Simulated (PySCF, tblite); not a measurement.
# CH₄GaNO, a complex of two parts: infrared bands, interaction energy, NMR shifts, spin-spin couplings and electronic excitations, part 3 of 3

tblite 0.8.0 and PySCF 2.14.0. Atoms count from 0, parts from 1.

## 9. Nuclear shieldings: BHandHLYP/cc-pVTZ

What the job is given:

```
{"job": {"kind": "nmr", "xc": "BHandHLYP", "basis": "cc-pVTZ", "pop": true}, "charge": 0, "multiplicity": 1, "parts": [{"atoms": "0-3", "charge": 0, "multiplicity": 1}, {"atoms": "4-7", "charge": 0, "multiplicity": 1}]}
Ga     0.089889     0.038536    -0.131669
H      0.425851     0.112163    -1.637362
H     -0.417837     1.314493     0.600610
H      0.703321    -1.097764     0.732625
N     -3.936794    -1.630226     0.241866
C     -2.854502    -1.199864     0.059936
O     -1.813998    -0.837654    -0.320543
H     -4.638352    -1.765382     0.932302
```

Level: GIAO BHandHLYP/cc-pVTZ NMR shielding, non-relativistic, gas phase.

Output:

```text
coarse grid: 32784 points
cycle   1  E = -2095.2097929984  dE =  1.357e-01  |g| = 6.616e-01  |ddm| = 8.007e+00
cycle   2  E = -2095.1767491402  dE =  3.304e-02  |g| = 8.242e-01  |ddm| = 3.354e+00
cycle   3  E = -2095.2857614489  dE = -1.090e-01  |g| = 1.173e-01  |ddm| = 1.400e+00
cycle   4  E = -2095.2877850057  dE = -2.024e-03  |g| = 4.875e-02  |ddm| = 3.719e-01
cycle   5  E = -2095.2882354582  dE = -4.505e-04  |g| = 1.237e-02  |ddm| = 7.957e-02
cycle   6  E = -2095.2882612379  dE = -2.578e-05  |g| = 2.304e-03  |ddm| = 5.800e-02
cycle   7  E = -2095.2882621618  dE = -9.238e-07  |g| = 2.992e-04  |ddm| = 1.194e-02
final grid: 68192 points
cycle   8  E = -2095.2882659012  dE = -6.219e-08  |g| = 1.848e-04  |ddm| = 2.494e-03
cycle   9  E = -2095.2882659093  dE = -8.143e-09  |g| = 1.724e-04  |ddm| = 1.683e-03
cycle  10  E = -2095.2882659140  dE = -4.747e-09  |g| = 4.268e-05  |ddm| = 8.047e-04
cycle  11  E = -2095.2882659148  dE = -8.067e-10  |g| = 3.374e-05  |ddm| = 1.258e-04
cycle  12  E = -2095.2882659153  dE = -4.034e-10  |g| = 7.891e-06  |ddm| = 1.007e-04
converged SCF energy = -2095.2882659153

GIAO shielding tensors (ppm)
atom      isotropic    diamagn.    paramagn.     s11        s22        s33       span
  0 Ga    1585.655    2637.796   -1052.141   1526.852   1550.678   1679.435    152.582
  1 H       27.296      28.495      -1.199     20.890     23.947     37.052     16.162
  2 H       27.159      29.092      -1.933     20.756     24.378     36.343     15.587
  3 H       27.171      28.964      -1.793     20.763     24.249     36.500     15.737
  4 N      231.016     326.725     -95.709    159.398    184.975    348.676    189.277
  5 C       66.739     258.288    -191.548    -44.606    -35.036    279.861    324.468
  6 O      246.179     388.021    -141.842    142.920    194.085    401.532    258.612
  7 H       28.365      29.125      -0.761     21.279     21.321     42.495     21.216

== part 1 alone, relaxed ==
coarse grid: 14832 points
cycle   1  E = -1926.6168141644  dE = -6.859e-01  |g| = 2.846e-01  |ddm| = 6.641e+00
cycle   2  E = -1926.6234281361  dE = -6.614e-03  |g| = 2.382e-01  |ddm| = 3.450e+00
cycle   3  E = -1926.6301506210  dE = -6.722e-03  |g| = 8.962e-03  |ddm| = 1.744e+00
cycle   4  E = -1926.6301831799  dE = -3.256e-05  |g| = 2.208e-03  |ddm| = 6.324e-02
cycle   5  E = -1926.6301845508  dE = -1.371e-06  |g| = 1.422e-04  |ddm| = 2.591e-02
final grid: 29408 points
cycle   6  E = -1926.6301642364  dE = -4.846e-09  |g| = 1.210e-04  |ddm| = 1.771e-03
cycle   7  E = -1926.6301642369  dE = -4.820e-10  |g| = 1.080e-04  |ddm| = 1.538e-03
cycle   8  E = -1926.6301642382  dE = -1.301e-09  |g| = 1.637e-06  |ddm| = 6.703e-04
cycle   9  E = -1926.6301642382  dE =  3.411e-12  |g| = 3.460e-07  |ddm| = 1.557e-05
converged SCF energy = -1926.6301642382

GIAO shielding tensors (ppm)
atom      isotropic    diamagn.    paramagn.     s11        s22        s33       span
  0 Ga    1351.112    2636.641   -1285.530   1195.306   1195.471   1662.558    467.252
  1 H       25.537      27.541      -2.004     20.494     22.485     33.633     13.139
  2 H       25.537      27.541      -2.004     20.494     22.485     33.632     13.138
  3 H       25.536      27.539      -2.003     20.494     22.485     33.629     13.135

== part 2 alone, relaxed ==
coarse grid: 3856 points
cycle   1  E = -168.5713232316  dE =  6.501e-01  |g| = 6.653e-01  |ddm| = 4.109e+00
cycle   2  E = -168.4970579273  dE =  7.427e-02  |g| = 9.557e-01  |ddm| = 1.667e+00
cycle   3  E = -168.6507040327  dE = -1.536e-01  |g| = 1.203e-01  |ddm| = 1.004e+00
cycle   4  E = -168.6531974138  dE = -2.493e-03  |g| = 4.439e-02  |ddm| = 1.701e-01
cycle   5  E = -168.6535956383  dE = -3.982e-04  |g| = 4.771e-03  |ddm| = 5.367e-02
cycle   6  E = -168.6536014848  dE = -5.846e-06  |g| = 1.277e-03  |ddm| = 8.243e-03
final grid: 38784 points
cycle   7  E = -168.6521887343  dE = -7.065e-06  |g| = 1.969e-03  |ddm| = 2.062e-02
cycle   8  E = -168.6521877573  dE =  9.771e-07  |g| = 3.057e-03  |ddm| = 5.228e-03
cycle   9  E = -168.6521895156  dE = -1.758e-06  |g| = 1.561e-04  |ddm| = 3.220e-03
cycle  10  E = -168.6521895265  dE = -1.097e-08  |g| = 9.749e-05  |ddm| = 3.638e-04
cycle  11  E = -168.6521895289  dE = -2.407e-09  |g| = 3.422e-05  |ddm| = 1.571e-04
cycle  12  E = -168.6521895296  dE = -6.507e-10  |g| = 7.172e-06  |ddm| = 8.957e-05
converged SCF energy = -168.6521895296

GIAO shielding tensors (ppm)
atom      isotropic    diamagn.    paramagn.     s11        s22        s33       span
  0 N      243.400     322.741     -79.340    172.762    206.911    350.528    177.766
  1 C       59.487     256.257    -196.770    -55.230    -44.764    278.454    333.684
  2 O      206.689     401.053    -194.364     75.027    157.192    387.849    312.822
  3 H       29.300      29.885      -0.585     22.596     22.615     42.689     20.092
```

It took 26 s on 1 thread of Arm Neoverse V1, shared host; peak memory 0.78 GiB.

In short: σ C5 66.7, Ga0 1586, N4 231.0, O6 246.2, H2 27.16, H3 27.17 ppm.

## 10. Counterpoise and decomposition: minimum 2 of the search, PBE0-D3(BJ)/def2-TZVPD

What the job is given:

```
{"job": {"kind": "inter", "xc": "PBE0", "basis": "def2-TZVPD", "disp": "d3bj"}, "charge": 0, "multiplicity": 1, "parts": [{"atoms": "0-3", "charge": 0, "multiplicity": 1}, {"atoms": "4-7", "charge": 0, "multiplicity": 1}]}
Ga    -0.055850    -0.052108     0.046521
H      0.954209     0.531669    -0.967438
H     -1.450213     0.598830     0.166408
H      0.102065    -1.538364     0.441985
N      0.915103     0.782314     1.830896
C      0.160345     1.437846     2.517221
O     -0.644494     2.027710     3.071416
H      1.888340     0.583164     1.995080
```

Level: PBE0-D3(BJ)/def2-TZVPD interaction energy, counterpoise and uncorrected, gas phase.

Output:

```text
part 1, own basis, geometry of the cluster
coarse grid: 14832 points
cycle   1  E = -1926.3169793283  dE = -6.162e-01  |g| = 6.931e-01  |ddm| = 1.381e+00
cycle   2  E = -1926.2934219165  dE =  2.356e-02  |g| = 9.077e-01  |ddm| = 7.252e-01
cycle   3  E = -1926.3560253166  dE = -6.260e-02  |g| = 1.281e-02  |ddm| = 4.083e-01
cycle   4  E = -1926.3560823230  dE = -5.701e-05  |g| = 4.579e-03  |ddm| = 2.177e-02
cycle   5  E = -1926.3560887481  dE = -6.425e-06  |g| = 4.351e-04  |ddm| = 4.912e-03
final grid: 29408 points
cycle   6  E = -1926.3560753871  dE = -4.921e-08  |g| = 2.288e-04  |ddm| = 1.112e-03
cycle   7  E = -1926.3560753920  dE = -4.887e-09  |g| = 2.367e-04  |ddm| = 2.548e-04
cycle   8  E = -1926.3560753976  dE = -5.608e-09  |g| = 4.411e-05  |ddm| = 1.192e-04
cycle   9  E = -1926.3560753979  dE = -2.722e-10  |g| = 1.617e-06  |ddm| = 2.696e-05
converged SCF energy = -1926.3560753979

part 2, own basis, geometry of the cluster
coarse grid: 3856 points
cycle   1  E = -168.4885912193  dE =  5.955e-01  |g| = 6.728e-01  |ddm| = 1.741e+00
cycle   2  E = -168.2850849542  dE =  2.035e-01  |g| = 1.272e+00  |ddm| = 9.639e-01
cycle   3  E = -168.5619062130  dE = -2.768e-01  |g| = 2.130e-01  |ddm| = 6.137e-01
cycle   4  E = -168.5707797978  dE = -8.874e-03  |g| = 5.857e-02  |ddm| = 1.345e-01
cycle   5  E = -168.5714589391  dE = -6.791e-04  |g| = 1.204e-02  |ddm| = 3.569e-02
cycle   6  E = -168.5714915764  dE = -3.264e-05  |g| = 2.018e-03  |ddm| = 9.362e-03
cycle   7  E = -168.5714924334  dE = -8.570e-07  |g| = 2.052e-04  |ddm| = 1.376e-03
final grid: 38784 points
cycle   8  E = -168.5679520769  dE = -3.875e-06  |g| = 1.004e-02  |ddm| = 3.963e-02
cycle   9  E = -168.5678807618  dE =  7.132e-05  |g| = 2.182e-02  |ddm| = 1.384e-02
cycle  10  E = -168.5679692912  dE = -8.853e-05  |g| = 1.258e-03  |ddm| = 1.040e-02
cycle  11  E = -168.5679696410  dE = -3.498e-07  |g| = 3.850e-04  |ddm| = 8.553e-04
cycle  12  E = -168.5679696664  dE = -2.542e-08  |g| = 7.760e-05  |ddm| = 2.019e-04
cycle  13  E = -168.5679696675  dE = -1.143e-09  |g| = 1.568e-05  |ddm| = 5.498e-05
cycle  14  E = -168.5679696676  dE = -5.261e-11  |g| = 2.098e-06  |ddm| = 1.091e-05
converged SCF energy = -168.5679696676

part 1, own basis, relaxed alone: E = -1926.3608851874 (as before)

part 2, own basis, relaxed alone: E = -168.5671271341 (as before)

cluster
final grid: 68192 points
cycle   1  E = -2094.9377150619  dE = -2.915e-02  |g| = 1.442e-01  |ddm| = 9.144e-01
cycle   2  E = -2094.9258992588  dE =  1.182e-02  |g| = 2.856e-01  |ddm| = 2.673e-01
cycle   3  E = -2094.9425811316  dE = -1.668e-02  |g| = 3.673e-02  |ddm| = 1.534e-01
cycle   4  E = -2094.9428270521  dE = -2.459e-04  |g| = 9.310e-03  |ddm| = 2.428e-02
cycle   5  E = -2094.9428402819  dE = -1.323e-05  |g| = 4.851e-03  |ddm| = 7.518e-03
cycle   6  E = -2094.9428446277  dE = -4.346e-06  |g| = 7.318e-04  |ddm| = 2.813e-03
cycle   7  E = -2094.9428447411  dE = -1.135e-07  |g| = 1.559e-04  |ddm| = 6.630e-04
cycle   8  E = -2094.9428447471  dE = -5.920e-09  |g| = 3.395e-05  |ddm| = 1.798e-04
cycle   9  E = -2094.9428447473  dE = -2.001e-10  |g| = 1.866e-05  |ddm| = 3.976e-05
converged SCF energy = -2094.9428447473

part 1 in the basis of the cluster
final grid: 68192 points
cycle   1  E = -1926.3564552190  dE = -3.880e-04  |g| = 1.307e-03  |ddm| = 4.676e-01
cycle   2  E = -1926.3564553407  dE = -1.217e-07  |g| = 1.337e-03  |ddm| = 1.331e-02
cycle   3  E = -1926.3564554646  dE = -1.239e-07  |g| = 2.475e-04  |ddm| = 1.003e-03
cycle   4  E = -1926.3564554693  dE = -4.648e-09  |g| = 4.114e-06  |ddm| = 4.323e-04
cycle   5  E = -1926.3564554693  dE = -1.864e-11  |g| = 1.252e-06  |ddm| = 2.413e-05
converged SCF energy = -1926.3564554693

part 2 in the basis of the cluster
final grid: 68192 points
cycle   1  E = -168.5681269539  dE = -1.580e-04  |g| = 1.051e-03  |ddm| = 4.043e-01
cycle   2  E = -168.5681275728  dE = -6.188e-07  |g| = 5.635e-04  |ddm| = 1.713e-02
cycle   3  E = -168.5681275455  dE =  2.731e-08  |g| = 6.882e-04  |ddm| = 1.002e-03
cycle   4  E = -168.5681276387  dE = -9.325e-08  |g| = 1.516e-04  |ddm| = 4.737e-04
cycle   5  E = -168.5681276429  dE = -4.175e-09  |g| = 2.799e-05  |ddm| = 9.532e-05
cycle   6  E = -168.5681276430  dE = -1.397e-10  |g| = 5.248e-06  |ddm| = 1.650e-05
converged SCF energy = -168.5681276430

Interaction energy (kcal/mol)
  counterpoise      -12.815
  uncorrected       -13.159
  dispersion part    -1.356
  deformation         2.485
  binding           -10.331

Decomposition of the uncorrected value (kcal/mol)
  electrostatic     -31.413
  Pauli              41.123
  orbital           -21.513
  dispersion         -1.356

Charge of each part in the cluster: -0.094 0.094
```

Wall time 23 s (1 thread of Arm Neoverse V1, shared host); peak memory 0.62 GiB.

In short: -12.82 kcal/mol with counterpoise, basis-set superposition error 0.34.

## 11. Side by side

Energies in kcal/mol, with wall time:

```csv
run,counterpoise,BSSE,electrostatic,Pauli,orbital,dispersion,time
PBE0-D3(BJ)/def2-TZVPD,-6.58,0.33,-24.43,34.67,-16.19,-0.97,23 s
TPSSh-D3(BJ)/def2-TZVPD,-6.53,0.34,-24.25,35.39,-16.72,-1.29,42 s
"minimum 2 of the search, PBE0-D3(BJ)/def2-TZVPD",-12.82,0.34,-31.41,41.12,-21.51,-1.36,23 s
```

## 12. Run by run: NMR shifts

Shifts (ppm), with basis size and wall time:

```csv
run,C5,H2,H3,H1,H7,N4,O6,functions,time
PBE0/pcSseg-1,121.3,5.06,5.04,4.89,3.18,42.1,98.1,112,13 s
BHandHLYP/cc-pVTZ,122.8,4.80,4.79,4.67,3.60,36.3,89.3,189,26 s
```

## 13. What came out

What follows sums up all 3 parts.

| quantity | value |
| --- | --- |
| binding energy (GFN2-xTB) | -24.33 kcal/mol |
| strongest single infrared mode (GFN2-xTB) | 2491 cm⁻¹ |
| interaction energy, counterpoise (PBE0-D3(BJ)/def2-TZVPD) | -6.58 kcal/mol |
| superposition error | 0.33 kcal/mol |
| binding energy (with deformation) | -3.68 kcal/mol |
| ΔG of binding, 298 K, 1 atm (xTB thermal terms) | +5.9 kcal/mol |
| 13C shifts against TMS (PBE0/pcSseg-1) | 121.3 ppm |
| 1H shifts against TMS (PBE0/pcSseg-1) | 5.06, 5.04, 4.89, 3.18 ppm |
| 15N shifts against NH3 (PBE0/pcSseg-1) | 42.1 ppm |
| 17O shifts against H2O (PBE0/pcSseg-1) | 98.1 ppm |
| shieldings of Ga (PBE0/pcSseg-1) | Ga0 1407.3 ppm |
| largest proton shift on binding | H1, -1.78 ppm |
| largest coupling of the table (B3LYP/pcSseg-1+pcJ-1) | 1J(N,H) N4–H7, -135.3 Hz |
| lowest singlet (B3LYP/def2-SVPD) | 5.51 eV (225 nm), f = 0.011 |
| brightest single state of those computed | state 5, 6.80 eV, f = 0.028 |
| lowest triplet | 5.45 eV |
| range of the interaction energy over the runs of this table | -12.82 to -6.53 kcal/mol |
| range of the shift of O6 | 89.3 to 98.1 ppm |

In words: At its xTB geometry the search ends with the contact Ga0···O6 (bond, 2.10 Å); 4 starts can't prove it the lowest minimum. No mode is imaginary at GFN2-xTB; the softest lies at 34 cm⁻¹. The attractive terms split as electrostatic 59 %, orbital 39 %, dispersion 2 %, against 34.67 kcal/mol of Pauli repulsion. With harmonic xTB thermal terms the free energy of binding in the gas phase is about +5.9 kcal/mol; soft modes make that rough. It rests on this geometry; another minimum binds 6.65 kcal/mol more strongly at the same level. The geometry is that of tight binding, not a minimum at this level, so the binding values are rough. On binding (GIAO PBE0/pcSseg-1 NMR shielding, non-relativistic, gas phase), H1 moves most among the protons, 1.78 ppm upfield. The lowest singlet, at 5.51 eV, is HOMO→LUMO 0.99 and is weak; of the 6 states computed, the strongest absorption comes from states 5 to 6 together at 6.80 eV (the last computed, so partners may be missing). The lowest triplet lies 0.06 eV below the lowest singlet (triplets in Tamm-Dancoff, singlets in full TDDFT). The interaction energy runs from -12.82 (minimum 2 of the search, PBE0-D3(BJ)/def2-TZVPD) to -6.53 kcal/mol (TPSSh-D3(BJ)/def2-TZVPD). Tight-binding geometries are rough for metal atoms; that holds for every run here that uses one unrelaxed. Spin-orbit coupling is left out, which matters for shieldings and couplings at and beside the heavy atoms.
